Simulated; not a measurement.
# RuPt3: one candidate structure, part 2 of 4

Where does RuPt3 go from the start given, A15 type (Pm-3n, No. 223)?

DFT PBE, scalar-relativistic, plane waves, PAW.

**3. Coarse relaxation**

input.yaml

```yaml
crystal:
  lattice:
    - [4.9522675646, 0.0, 0.0]
    - [0.0, 4.9522675646, 0.0]
    - [0.0, 0.0, 4.9522675646]
  atoms:
    - { symbol: Ru, position: [0.0, 0.0, 0.0] }
    - { symbol: Ru, position: [0.5, 0.5, 0.5] }
    - { symbol: Pt, position: [0.0, 0.5, 0.25] }
    - { symbol: Pt, position: [0.0, 0.5, 0.75] }
    - { symbol: Pt, position: [0.25, 0.0, 0.5] }
    - { symbol: Pt, position: [0.75, 0.0, 0.5] }
    - { symbol: Pt, position: [0.5, 0.75, 0.0] }
    - { symbol: Pt, position: [0.5, 0.25, 0.0] }
basis:
  ecutwfc: 420
kpoints:
  mp_grid: { grid: [4, 4, 4] }
hamiltonian:
  xc: pbe
scf:
  occupations: { method: gaussian, width: 0.1 }
  lower_state_search: "off"
output:
  forces: true
  stress: true
  eigenvalues: true
relax:
  adjacent_minimum: "off"
  f_tol: 0.04
  max_steps: 70
  cell: { stress_tol: 0.4 }
```

Launch:

```console
dft run input.yaml --threads 1 --pin off --max-ram 2560MiB --backend cpu --events-out ev --progress --plain --runs-dir out
```

Standard output:

```text
Warning: RAYON_NUM_THREADS=1 ignored (pool sized by the plan → 1); use --threads N
Engine: dft, aarch64-unknown-linux-gnu
Pseudopotentials: kind: paw
Pseudopotential: Ru, paw, valence charge 16, recommended cutoff 420 eV (normal), Ru.paw
Pseudopotential: Pt, paw, valence charge 18, recommended cutoff 420 eV (normal), Pt.paw
Functional definition: PBE
  parameter kappa = 0.804
  parameter beta = 0.06672455060314922
  exchange = pbe_x(kappa = kappa, mu = beta*pi^2/3)
  correlation = pbe_c(beta = beta)
Crystal: 8 atoms, lattice volume = 121.454 Å³
Basis set: ecut = 420 eV, 2373 PW (Γ), exchange–correlation on 72×72×72 points (8 copies of the dense FFT grid, shifted against one another)
Bands: 84, of which v1, the nominal top of the filled ones, is band 70 counted from 1 (69 counted from 0)
Symmetry: 48 space group operations
Space group: Pm-3n (ITA 223), of the structure as read, at distance tolerance 5.0e-5 Å
k-points: 10 of 64
Non-local potential: Ru, projectors of the file, l = 0: 3, l = 1: 2, l = 2: 2, l = 3: 1
Non-local potential: Pt, projectors of the file, l = 0: 3, l = 1: 2, l = 2: 2, l = 3: 1
PAW form: soft (Blöchl's): semilocal exchange-correlation on the pseudo side does not see the compensation charge
PAW one-centre angular grid: Ru, 590 points (default); XC on 64 Gauss nodes
PAW one-centre angular grid: Pt, 590 points (default); XC on 64 Gauss nodes
Initial density: superposition of atomic densities (neutral atoms: chi_scale 0, normalization atom), corrected by the library's trained network
Initial wavefunctions: pseudopotential atomic-orbital guess
Functional: x = pbe(κ = 0.804, μ = 0.2195149727645171), c = pbe(β = 0.06672455060314922)
SCF iter   1: F=—  HF=-86892.726454 eV  |F-HF|=—  |Δ(HF+E_count)|=         —  Δρ=1.33e-2  dr2=2.68e-1  ethr=1.77e-3  ⟨swp⟩=5.2  Hψ=2745  notcnv=0  defer=17
preconditioner: auto → Kerker (q_TF=auto, 2.794 Å⁻¹)  [metal: Δε(μ)=0.029 eV  Ē_g=7.188 eV  σ=0.100 eV  W_gap=0.16  n_scr=32 (ndim 8)  ℏωp=29.4 eV  f_vac=0.000  D(μ)=23.74/eV (n_scr^D=436)]
SCF iter   2: F=—  HF=-86892.718044 eV  |F-HF|=—  |Δ(HF+E_count)|=   8.41e-3  Δρ=6.27e-3  dr2=5.83e-2  ethr=1.91e-4  ⟨swp⟩=1.0  Hψ=970  notcnv=0  defer=18
SCF iter   3: F=—  HF=-86892.715705 eV  |F-HF|=—  |Δ(HF+E_count)|=   2.34e-3  Δρ=7.48e-4  dr2=6.01e-4  ethr=4.17e-5  ⟨swp⟩=1.3  Hψ=804  notcnv=0  defer=18
SCF iter   4: F=—  HF=-86892.715706 eV  |F-HF|=—  |Δ(HF+E_count)|=   5.16e-7  Δρ=1.46e-4  dr2=3.19e-5  ethr=4.29e-7  ⟨swp⟩=2.1  Hψ=1353  notcnv=0  defer=18
SCF iter   5: F=—  HF=-86892.715725 eV  |F-HF|=—  |Δ(HF+E_count)|=   1.96e-5  Δρ=3.27e-5  dr2=9.29e-7  ethr=2.28e-8  ⟨swp⟩=1.6  Hψ=927  notcnv=0  defer=18
SCF iter   6: F=-86892.715725 eV  HF=-86892.715725 eV  |F-HF|=8.40e-9  |Δ(HF+E_count)|=   9.74e-8  Δρ=6.52e-6  dr2=3.52e-8  ethr=7.14e-11  ⟨swp⟩=8.4  Hψ=3373  notcnv=0
SCF 1 converged in 6 iterations: F = -86892.715725 eV  dr2 = 3.52e-8
relax step   1: F+E_penalty+E_count = -86892.71572541 eV  Δ(F+E_penalty+E_count) = +0.000e0 eV  max|allowed force component| = 2.682e-17 eV/Å  Δτ_max = 0.0000 Å  P = +10.028 GPa  Ω = 121.454 Å³  (6 SCF iters, dr2 threshold 1.00e-7 eV, accepted)
Crystal: 8 atoms, lattice volume = 134.441 Å³
Basis set: ecut = 420 eV, 2601 PW (Γ), exchange–correlation on 72×72×72 points (8 copies of the dense FFT grid, shifted against one another)
Initial density: handed on by an earlier stage of this run
Initial wavefunctions: those handed on with the density
iter 1 solved again at ethr=2.85e-4 eV; its pass at ethr=3.10e-3 eV (dr2=3.99e-1 eV) is discarded
SCF iter   1: F=—  HF=-86892.533000 eV  |F-HF|=—  |Δ(HF+E_count)|=         —  Δρ=1.26e-2  dr2=4.07e-1  ethr=2.85e-4  ⟨swp⟩=2.0  Hψ=3455  notcnv=0
preconditioner: auto → Kerker (q_TF=auto, 2.747 Å⁻¹)  [metal: Δε(μ)=0.003 eV  Ē_g=6.445 eV  σ=0.100 eV  W_gap=0.02  n_scr=56 (ndim 8)  ℏωp=27.9 eV  f_vac=0.000  D(μ)=25.60/eV (n_scr^D=460)]
SCF iter   2: F=—  HF=-86892.506239 eV  |F-HF|=—  |Δ(HF+E_count)|=   2.68e-2  Δρ=6.64e-3  dr2=1.10e-1  ethr=2.85e-4  ⟨swp⟩=1.0  Hψ=840  notcnv=0
SCF iter   3: F=—  HF=-86892.496480 eV  |F-HF|=—  |Δ(HF+E_count)|=   9.76e-3  Δρ=9.44e-4  dr2=8.96e-4  ethr=7.82e-5  ⟨swp⟩=1.0  Hψ=840  notcnv=0
SCF iter   4: F=—  HF=-86892.496482 eV  |F-HF|=—  |Δ(HF+E_count)|=   1.08e-6  Δρ=1.89e-4  dr2=5.48e-5  ethr=6.40e-7  ⟨swp⟩=2.8  Hψ=1634  notcnv=0
SCF iter   5: F=—  HF=-86892.496533 eV  |F-HF|=—  |Δ(HF+E_count)|=   5.14e-5  Δρ=4.01e-5  dr2=1.92e-6  ethr=3.91e-8  ⟨swp⟩=1.3  Hψ=1024  notcnv=0
SCF iter   6: F=-86892.496533 eV  HF=-86892.496533 eV  |F-HF|=9.36e-9  |Δ(HF+E_count)|=   1.29e-7  Δρ=9.36e-6  dr2=1.03e-7  ethr=5.71e-10  ⟨swp⟩=5.4  Hψ=2906  notcnv=0
SCF 2 converged in 6 iterations: F = -86892.496533 eV  dr2 = 1.03e-7
relax step   2: F+E_penalty+E_count = -86892.49653276 eV  Δ(F+E_penalty+E_count) = +2.192e-1 eV  max|allowed force component| = 3.618e-17 eV/Å  Δτ_max = 0.0000 Å  P = -12.848 GPa  Ω = 134.441 Å³  energy of the carried Pulay correction = -5.854e-3 eV  (6 SCF iters, dr2 threshold 8.00e-7 eV, rejected (line search))
Crystal: 8 atoms, lattice volume = 126.824 Å³
Basis set: ecut = 420 eV, 2517 PW (Γ), exchange–correlation on 72×72×72 points (8 copies of the dense FFT grid, shifted against one another)
iter 1 solved again at ethr=7.32e-5 eV; its pass at ethr=3.10e-3 eV (dr2=1.02e-1 eV) is discarded
SCF iter   1: F=—  HF=-86892.862995 eV  |F-HF|=—  |Δ(HF+E_count)|=         —  Δρ=6.81e-3  dr2=1.04e-1  ethr=7.32e-5  ⟨swp⟩=2.0  Hψ=3906  notcnv=0
preconditioner: auto → Kerker (q_TF=auto, 2.774 Å⁻¹)  [metal: Δε(μ)=0.023 eV  Ē_g=6.830 eV  σ=0.100 eV  W_gap=0.13  n_scr=32 (ndim 8)  ℏωp=28.7 eV  f_vac=0.000  D(μ)=24.66/eV (n_scr^D=460)]
SCF iter   2: F=—  HF=-86892.855109 eV  |F-HF|=—  |Δ(HF+E_count)|=   7.89e-3  Δρ=3.58e-3  dr2=2.76e-2  ethr=7.32e-5  ⟨swp⟩=1.0  Hψ=840  notcnv=0
SCF iter   3: F=—  HF=-86892.852226 eV  |F-HF|=—  |Δ(HF+E_count)|=   2.88e-3  Δρ=5.20e-4  dr2=3.94e-4  ethr=1.97e-5  ⟨swp⟩=1.0  Hψ=840  notcnv=0
SCF iter   4: F=—  HF=-86892.852124 eV  |F-HF|=—  |Δ(HF+E_count)|=   1.02e-4  Δρ=1.12e-4  dr2=1.65e-5  ethr=2.81e-7  ⟨swp⟩=1.8  Hψ=1090  notcnv=0
SCF iter   5: F=—  HF=-86892.852187 eV  |F-HF|=—  |Δ(HF+E_count)|=   6.34e-5  Δρ=2.69e-5  dr2=8.89e-7  ethr=1.18e-8  ⟨swp⟩=2.0  Hψ=1411  notcnv=0
SCF iter   6: F=—  HF=-86892.852182 eV  |F-HF|=—  |Δ(HF+E_count)|=   4.97e-6  Δρ=8.59e-6  dr2=8.07e-8  ethr=6.35e-10  ⟨swp⟩=2.0  Hψ=1385  notcnv=0
SCF iter   7: F=-86892.852182 eV  HF=-86892.852182 eV  |F-HF|=7.28e-11  |Δ(HF+E_count)|=   9.04e-9  Δρ=1.70e-6  dr2=2.98e-9  ethr=3.66e-12  ⟨swp⟩=3.6  Hψ=3238  notcnv=0
SCF 3 converged in 7 iterations: F = -86892.852182 eV  dr2 = 2.98e-9
relax step   3: F+E_penalty+E_count = -86892.85218202 eV  Δ(F+E_penalty+E_count) = -1.365e-1 eV  max|allowed force component| = 3.918e-17 eV/Å  Δτ_max = 0.0000 Å  P = -1.239 GPa  Ω = 126.824 Å³  energy of the carried Pulay correction = -2.495e-3 eV  (7 SCF iters, accepted)
Crystal: 8 atoms, lattice volume = 126.168 Å³
iter 1 solved again at ethr=5.90e-7 eV; its pass at ethr=3.10e-3 eV (dr2=8.26e-4 eV) is discarded
SCF iter   1: F=—  HF=-86892.855117 eV  |F-HF|=—  |Δ(HF+E_count)|=         —  Δρ=6.24e-4  dr2=8.95e-4  ethr=5.90e-7  ⟨swp⟩=2.1  Hψ=3289  notcnv=0
preconditioner: auto → Kerker (q_TF=auto, 2.776 Å⁻¹)  [metal: Δε(μ)=0.006 eV  Ē_g=6.936 eV  σ=0.100 eV  W_gap=0.04  n_scr=32 (ndim 8)  ℏωp=28.8 eV  f_vac=0.000  D(μ)=24.36/eV (n_scr^D=460)]
SCF iter   2: F=—  HF=-86892.855059 eV  |F-HF|=—  |Δ(HF+E_count)|=   5.84e-5  Δρ=3.28e-4  dr2=2.38e-4  ethr=5.90e-7  ⟨swp⟩=1.0  Hψ=840  notcnv=0
SCF iter   3: F=—  HF=-86892.855068 eV  |F-HF|=—  |Δ(HF+E_count)|=   9.60e-6  Δρ=4.60e-5  dr2=2.97e-6  ethr=1.70e-7  ⟨swp⟩=1.0  Hψ=840  notcnv=0
iter 4 did not close the SCF: its close was put off for the readings that it lacked (scf_convergence_deferred on its scf_iter line)
SCF iter   4: F=-86892.855068 eV  HF=-86892.855068 eV  |F-HF|=4.25e-8  |Δ(HF+E_count)|=   5.74e-7  Δρ=9.66e-6  dr2=1.22e-7  ethr=2.12e-9  ⟨swp⟩=2.4  Hψ=1411  notcnv=0
iter 5 did not close the SCF: its close was put off for the readings that it lacked (scf_convergence_deferred on its scf_iter line)
SCF iter   5: F=-86892.855068 eV  HF=-86892.855068 eV  |F-HF|=2.04e-9  |Δ(HF+E_count)|=   3.80e-9  Δρ=1.94e-6  dr2=4.46e-9  ethr=8.70e-11  ⟨swp⟩=2.0  Hψ=1418  notcnv=0
SCF iter   6: F=-86892.855068 eV  HF=-86892.855068 eV  |F-HF|=4.80e-10  |Δ(HF+E_count)|=  4.37e-11  Δρ=7.46e-7  dr2=7.11e-10  ethr=3.19e-12  ⟨swp⟩=1.0  Hψ=2353  notcnv=0
SCF 4 converged in 6 iterations: F = -86892.855068 eV  dr2 = 7.11e-10
relax step   4: F+E_penalty+E_count = -86892.85506779 eV  Δ(F+E_penalty+E_count) = -2.886e-3 eV  max|allowed force component| = 1.272e-16 eV/Å  Δτ_max = 0.0000 Å  P = -0.018 GPa  Ω = 126.168 Å³  energy of the carried Pulay correction = -2.196e-3 eV  (6 SCF iters, dr2 threshold 8.00e-7 eV, accepted)
Initial wavefunctions: pseudopotential atomic-orbital guess (no wavefunctions were taken with the density)
iter 1 solved again at ethr=7.36e-8 eV; its pass at ethr=3.10e-3 eV (dr2=1.03e-4 eV) is discarded
SCF iter   1: F=—  HF=-86892.856937 eV  |F-HF|=—  |Δ(HF+E_count)|=         —  Δρ=1.28e-4  dr2=2.53e-6  ethr=7.36e-8  ⟨swp⟩=3.0  Hψ=4907  notcnv=0
preconditioner: auto → Kerker (q_TF=auto, 2.776 Å⁻¹)  [metal: Δε(μ)=0.006 eV  Ē_g=6.937 eV  σ=0.100 eV  W_gap=0.03  n_scr=32 (ndim 8)  ℏωp=28.8 eV  f_vac=0.000  D(μ)=24.33/eV (n_scr^D=460)]
SCF iter   2: F=—  HF=-86892.856995 eV  |F-HF|=—  |Δ(HF+E_count)|=   5.75e-5  Δρ=6.65e-5  dr2=6.45e-7  ethr=1.81e-9  ⟨swp⟩=1.9  Hψ=1469  notcnv=0
iter 3 did not close the SCF: its close was put off for the readings that it lacked (scf_convergence_deferred on its scf_iter line)
SCF iter   3: F=-86892.856999 eV  HF=-86892.856999 eV  |F-HF|=3.61e-9  |Δ(HF+E_count)|=   4.49e-6  Δρ=3.31e-6  dr2=3.24e-9  ethr=4.61e-10  ⟨swp⟩=3.0  Hψ=1544  notcnv=0
iter 4 did not close the SCF: its close was put off for the readings that it lacked (scf_convergence_deferred on its scf_iter line)
SCF iter   4: F=-86892.856999 eV  HF=-86892.856999 eV  |F-HF|=2.91e-11  |Δ(HF+E_count)|=   4.34e-9  Δρ=4.16e-7  dr2=8.36e-11  ethr=2.31e-12  ⟨swp⟩=2.1  Hψ=1298  notcnv=0
iter 5 did not close the SCF: its close was put off for the readings that it lacked (scf_convergence_deferred on its scf_iter line)
SCF iter   5: F=-86892.856999 eV  HF=-86892.856999 eV  |F-HF|=1.46e-11  |Δ(HF+E_count)|=  8.73e-11  Δρ=1.31e-7  dr2=1.14e-11  ethr=1.00e-12  ⟨swp⟩=1.0  Hψ=840  notcnv=0
iter 6 did not close the SCF: its close was put off for the readings that it lacked (scf_convergence_deferred on its scf_iter line)
SCF iter   6: F=-86892.856999 eV  HF=-86892.856999 eV  |F-HF|=5.82e-11  |Δ(HF+E_count)|=  1.46e-11  Δρ=1.74e-8  dr2=1.61e-13  ethr=1.00e-12  ⟨swp⟩=1.0  Hψ=840  notcnv=0
SCF iter   7: F=-86892.856999 eV  HF=-86892.856999 eV  |F-HF|=2.91e-11  |Δ(HF+E_count)|=  1.46e-11  Δρ=3.64e-9  dr2=1.02e-14  ethr=1.00e-12  ⟨swp⟩=1.8  Hψ=1772  notcnv=0
SCF 5 converged in 7 iterations: F = -86892.856999 eV  dr2 = 1.02e-14
relax step   5: F+E_penalty+E_count = -86892.85699902 eV  Δ(F+E_penalty+E_count) = -1.931e-3 eV  max|allowed force component| = 1.093e-16 eV/Å  Δτ_max = 0.0000 Å  P = -0.035 GPa  Ω = 126.168 Å³  stress off target by 3.50e-2 GPa  SCF on the basis re-selected at this cell (its energy is not comparable with the rows above)  (7 SCF iters)
basis re-selected at this cell: Δ(F+E_penalty+E_count) = -1.931e-3 eV, ΔP = -0.017 GPa vs the last step (what re-selecting the basis moved, of the pressure what is left beyond the Pulay correction that the steps carried, after the strain that the cell walked since its last selection, with what the two solves' SCF thresholds leave and, on support functions, any second-order correction that the steps lacked; it is no measure of the basis error at this ecutwfc). This SCF's stress stands 3.50e-2 GPa from its target on what of the cell is left free (relax.cell.stress_tol is 4.00e-1 GPa) and its largest allowed force component is 1.09e-16 eV/Å (relax.f_tol is 4.00e-2 eV/Å): within both
SCF converged after 7 iterations
Free energy (F): -86892.856999 eV
Harris-Foulkes:  -86892.856999 eV  (|F-HF|=2.91e-11)
Internal energy: -86892.735338 eV  (E = F + TS)
E sigma→0 (E₀):  -86892.796169 eV
Entropy (-TS):   -0.121661 eV (-15.208 meV/atom)
Fermi energy:    21.539873 eV
--- Per-component energies (eV) ---
  E_band       = -1119.172433
  E_kinetic    = 4848.920397
  E_local      = -12090.493767  (includes V_loc(G=0)·N_el)
  E_nonlocal   = 1888.909599
  E_hartree    = 4350.437581
  E_xc         = -1947.945064
  E_vxc        = -2290.168632  (∫ρ·V_xc dr)
  E_paw        = -63647.150713  (= ΣΔE_a)
  E_vpaw       = -2177.216096  (= ΣTr[D̂ρ^β])
  E_aug_tail   = 0.000910  (compensation charges beyond the density's cutoff)
  E_ewald      = -20295.414282
  E_smearing   = -0.121661  (= −TS)
  E_closure    = 0.000000  (closes the sum)
  Σ components = -86892.856999   (vs F -86892.856999, Δ=0.00e0)
--- Forces (eV/Å), atoms counted from 1 ---
  atom   1  Ru     0.00000000     0.00000000    -0.00000000
  atom   2  Ru     0.00000000    -0.00000000     0.00000000
  atom   3  Pt    -0.00000000     0.00000000    -0.00000000
  atom   4  Pt     0.00000000    -0.00000000     0.00000000
  atom   5  Pt     0.00000000     0.00000000     0.00000000
  atom   6  Pt    -0.00000000    -0.00000000    -0.00000000
  atom   7  Pt     0.00000000     0.00000000    -0.00000000
  atom   8  Pt    -0.00000000    -0.00000000     0.00000000
  max |Σ_I F_I| component: 2.78e-17 eV/Å
--- Stress (GPa, compression-positive) ---
       -0.034988      -0.000000      -0.000000
       -0.000000      -0.034988      -0.000000
       -0.000000      -0.000000      -0.034988
  P = ⅓ Tr σ = -0.0350 GPa (-0.350 kbar)
--- Band table (eV; the first three rows and the last of 10) ---
  k-point 0: bands = ["-76.8672", "-76.8603", "-76.8603", "-76.8169", "-76.8169", "-76.8169", "-51.3440", "-51.3440", "-31.6012", "-31.6012", "-31.5601", "-31.0779", "-31.0779", "-31.0779", "-30.9801", "-30.9801", "-30.9801", "-30.9683", "-30.9683", "-30.9683", "-30.9406", "-30.9406", "-30.9406", "-30.8809", "-30.8809", "-30.8809", "-21.3180", "-21.3180", "-21.3180", "-21.3179", "-21.3179", "-21.3179", "12.1918", "14.4292", "14.4292", "15.7508", "15.7998", "15.7998", "15.7998", "16.3845", "16.9311", "16.9311", "16.9311", "17.0907", "17.0907", "17.0907", "17.2420", "17.5532", "17.5532", "18.2494", "18.2494", "18.4517", "18.4517", "18.4517", "19.3531", "19.3531", "19.3531", "19.7015", "19.7015", "19.7015", "19.9446", "19.9446", "19.9446", "20.5079", "20.5079", "20.7823", "20.7823", "21.3418", "21.3418", "21.3418", "21.8897", "21.8897", "21.8897", "23.8804", "23.8804", "23.8804", "24.9929", "24.9929", "26.0904", "28.9746", "28.9746", "29.7920", "29.7920", "29.7920"]
  k-point 1: bands = ["-76.8652", "-76.8610", "-76.8550", "-76.8235", "-76.8169", "-76.8169", "-51.3440", "-51.3440", "-31.5982", "-31.5822", "-31.4838", "-31.0742", "-31.0742", "-31.0619", "-30.9997", "-30.9900", "-30.9900", "-30.9808", "-30.9642", "-30.9572", "-30.9572", "-30.9454", "-30.9454", "-30.9447", "-30.8811", "-30.8811", "-21.3194", "-21.3194", "-21.3180", "-21.3180", "-21.3173", "-21.3173", "12.6674", "14.3038", "14.8633", "15.4515", "15.9241", "15.9241", "15.9776", "16.3615", "16.5706", "16.6996", "16.6996", "17.1011", "17.1011", "17.1159", "17.2111", "17.4712", "17.8896", "17.9283", "18.5464", "18.6848", "18.6848", "18.8349", "18.9138", "18.9138", "19.0623", "19.5631", "19.7170", "19.7170", "19.8735", "20.2801", "20.3474", "20.3474", "20.4351", "20.7145", "21.3545", "21.3545", "21.4842", "21.5223", "21.5251", "21.7304", "21.7304", "21.8574", "24.1926", "24.1926", "24.7820", "25.3789", "26.5104", "27.1265", "28.5070", "28.5244", "28.5244", "30.2951"]
  k-point 2: bands = ["-76.8628", "-76.8628", "-76.8396", "-76.8396", "-76.8169", "-76.8169", "-51.3440", "-51.3440", "-31.5898", "-31.5898", "-31.2406", "-31.2406", "-31.0707", "-31.0707", "-31.0254", "-31.0254", "-30.9931", "-30.9931", "-30.9584", "-30.9584", "-30.9544", "-30.9544", "-30.9445", "-30.9445", "-30.8814", "-30.8814", "-21.3208", "-21.3208", "-21.3180", "-21.3180", "-21.3167", "-21.3167", "13.7359", "13.7359", "15.1338", "15.1338", "16.0472", "16.0472", "16.1792", "16.1792", "16.2575", "16.2575", "17.1625", "17.1625", "17.2270", "17.2270", "17.3867", "17.3867", "18.1587", "18.1587", "18.4265", "18.4265", "18.4957", "18.4957", "19.2148", "19.2148", "19.3275", "19.3275", "19.3653", "19.3653", "19.8477", "19.8477", "20.1661", "20.1661", "20.7491", "20.7491", "20.7589", "20.7589", "21.4087", "21.4087", "21.7455", "21.7455", "22.4051", "22.4051", "24.3603", "24.3603", "24.7744", "24.7744", "25.9805", "25.9805", "27.3121", "27.3121", "30.6522", "30.6522"]
  k-point 9: bands = ["-76.8398", "-76.8398", "-76.8398", "-76.8398", "-76.8398", "-76.8398", "-51.3441", "-51.3441", "-31.2446", "-31.2446", "-31.2446", "-31.2446", "-31.2446", "-31.2446", "-31.0460", "-31.0460", "-30.9877", "-30.9877", "-30.9877", "-30.9877", "-30.9877", "-30.9877", "-30.9633", "-30.9633", "-30.9633", "-30.9633", "-21.3195", "-21.3195", "-21.3195", "-21.3195", "-21.3195", "-21.3195", "15.7447", "15.7447", "15.7447", "15.7447", "15.7447", "15.7447", "16.7225", "16.7225", "16.9106", "16.9106", "16.9106", "16.9106", "17.3822", "17.3822", "17.3822", "17.3822", "17.3822", "17.3822", "17.7836", "17.7836", "17.7836", "17.7836", "17.7836", "17.7836", "19.5781", "19.5781", "19.5781", "19.5781", "19.5781", "19.5781", "20.9531", "20.9531", "20.9531", "20.9531", "20.9531", "20.9531", "21.6695", "21.6695", "21.6695", "21.6695", "22.3560", "22.3560", "22.3560", "22.3560", "22.3560", "22.3560", "22.6770", "22.6770", "32.6210", "32.6210", "32.6210", "32.6210"]
--- Relaxed structure (4 steps of the walk, 3 accepted, 1 SCFs on fresh bases) ---
  F+E_penalty+E_count = -86892.85699902 eV   max|allowed force component| = 1.093e-16 eV/Å   (the final SCF, on the basis selected at the relaxed cell)
  cell:  # Å, volume = 126.1684 Å³
    - [5.015530093147706, -4.81482486096809e-34, -1.2839532962581572e-34]
    - [3.209883240645393e-35, 5.015530093147706, 2.5679065925163143e-34]
    - [1.2839532962581572e-34, 2.5679065925163143e-34, 5.015530093147706]
  atoms:
    - { symbol: Ru, position: [-2.721783852265989e-36, -4.9371893134127245e-37, -1.2881000324096019e-36] }
    - { symbol: Ru, position: [0.49999999999999994, 0.49999999999999994, 0.49999999999999994] }
    - { symbol: Pt, position: [1.1393513800183157e-37, 0.49999999999999994, 0.24999999999999997] }
    - { symbol: Pt, position: [-3.1268865651613957e-36, 0.49999999999999994, 0.75] }
    - { symbol: Pt, position: [0.24999999999999997, 3.231960081318637e-35, 0.49999999999999994] }
    - { symbol: Pt, position: [0.75, -2.601518984375167e-35, 0.49999999999999994] }
    - { symbol: Pt, position: [0.49999999999999994, 0.75, -1.4906513888573073e-36] }
    - { symbol: Pt, position: [0.49999999999999994, 0.24999999999999997, 4.990992017469145e-36] }
```

Wall time 40 s (1 thread of Arm Neoverse V1, shared host); peak memory 0.43 GiB.

Relaxation path:

```csv
step,E - E(step 1) (eV/cell),largest force component (eV/Å),pressure (GPa),volume (Å³)
1,0.0000,0.0000,10.03,121.45
2,0.2192,0.0000,-12.85,134.44
3,-0.1365,0.0000,-1.24,126.82
4,-0.1393,0.0000,-0.02,126.17
5,-0.1413,0.0000,-0.03,126.17
```

Step 1 is the start. Step 5 repeats the geometry before it on a plane-wave basis chosen anew for that cell, so its energy need not be comparable with the rows above. Step 2 was tried and not accepted.

|  | before | after | change |
| --- | --- | --- | --- |
| a (Å) | 4.952 | 5.016 | +1.3 % |
| b (Å) | 4.952 | 5.016 | +1.3 % |
| c (Å) | 4.952 | 5.016 | +1.3 % |
| volume (Å³/atom) | 15.18 | 15.77 | +3.9 % |
| shortest distance (Å) | 2.476 | 2.508 | +1.3 % |
| space group (0.01 Å) | Pm-3n | Pm-3n | same |

The run keeps the 48 symmetry operations of the start, so it could not have lowered the symmetry.

[end of part 2 of 4]
